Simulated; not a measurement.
# MgSiH2O4: the cost of one run

Method: DFT PBE, scalar-relativistic, plane waves, PAW.

1 further run of the same task is left out (set aside as unsound or not needed).

**1. Starting point**

Symmetry: Pm, No. 6, monoclinic system. Conventional cell: a = 4.335 Å, b = 2.860 Å, c = 4.801 Å, α = 90.00°, β = 93.34°, γ = 90.00°. Mg (site symmetry m) has 6 O at 2.00 to 2.20 Å as nearest neighbours. Si (site symmetry m) is surrounded by 6 O at 1.71 to 1.94 Å. H (site symmetry m) has 1 O at 1.05 Å as nearest neighbours. Around H (site symmetry m) lie 1 O at 1.06 Å. O (site symmetry m) is surrounded by 1 H at 1.50 Å and 1 Si at 1.71 Å and 2 Mg at 2.00 Å. Around O (site symmetry m) lie 1 H at 1.06 Å. O (site symmetry m) is surrounded by 1 H at 1.05 Å. Around O (site symmetry m) lie 1 H at 1.44 Å.

Structure file:

```cif
data_structure
_symmetry_space_group_name_H-M 'P 1'
_symmetry_Int_Tables_number 1
_cell_length_a 4.3351
_cell_length_b 2.8596
_cell_length_c 4.8011
_cell_angle_alpha 90.000
_cell_angle_beta 93.342
_cell_angle_gamma 90.000
_cell_volume 59.42
loop_
_atom_site_label
_atom_site_type_symbol
_atom_site_fract_x
_atom_site_fract_y
_atom_site_fract_z
_atom_site_occupancy
Mg1 Mg 0.50036 0.50000 0.47539 1
Si1 Si 0.00098 0.00000 0.00247 1
H1 H 0.97852 0.00000 0.51691 1
H2 H 0.46535 0.50000 0.97146 1
O1 O 0.22371 0.00000 0.30909 1
O2 O 0.24809 0.50000 0.85942 1
O3 O 0.80259 0.00000 0.65865 1
O4 O 0.77189 0.50000 0.10642 1
```

The structure comes from the Materials Project (structure only).

**2. A distortion that keeps the symmetry**

The change: strain xx, yy, zz, yz, xz, xy = -1.2, +3.8, +1.1, +0.0, -4.0, +0.0 %; atoms moved by 0.10 Å root mean square, at most 0.16 Å.

Contents of input.yaml:

```yaml
crystal:
  lattice:
    - [4.2837269606, 0.0, -0.17340216]
    - [0.0, 2.9678441628, 0.0]
    - [-0.4682902416, 0.0, 4.8557927623]
  atoms:
    - { symbol: Mg, position: [0.5093991588, 0.5, 0.4758492651] }
    - { symbol: Si, position: [-0.0011062365, 0.0, 0.0063916641] }
    - { symbol: H, position: [0.9843356379, 0.0, 0.550038227] }
    - { symbol: H, position: [0.445342828, 0.5, 0.9426277206] }
    - { symbol: O, position: [0.2080121244, 0.0, 0.3051511009] }
    - { symbol: O, position: [0.2544287834, 0.5, 0.8599138451] }
    - { symbol: O, position: [0.8178804346, 0.0, 0.6372899705] }
    - { symbol: O, position: [0.7732072694, 0.5, 0.1225372066] }
basis:
  ecutwfc: 420
kpoints:
  mp_grid: { grid: [6, 8, 6] }
hamiltonian:
  xc: pbe
scf:
  occupations: { method: gaussian, width: 0.02 }
output:
  forces: true
  stress: true
  eigenvalues: true
```

Run with:

```sh
$ dft run input.yaml --threads 1 --pin off --max-ram 2560MiB --backend cpu --events-out ev --progress --plain --runs-dir out
```

What time and memory should one allow on 1 thread of Intel Xeon Platinum 8259CL at 2.50GHz (Skylake/Cascade Lake), shared host?

About 17 s, with a peak of 0.57 GiB.
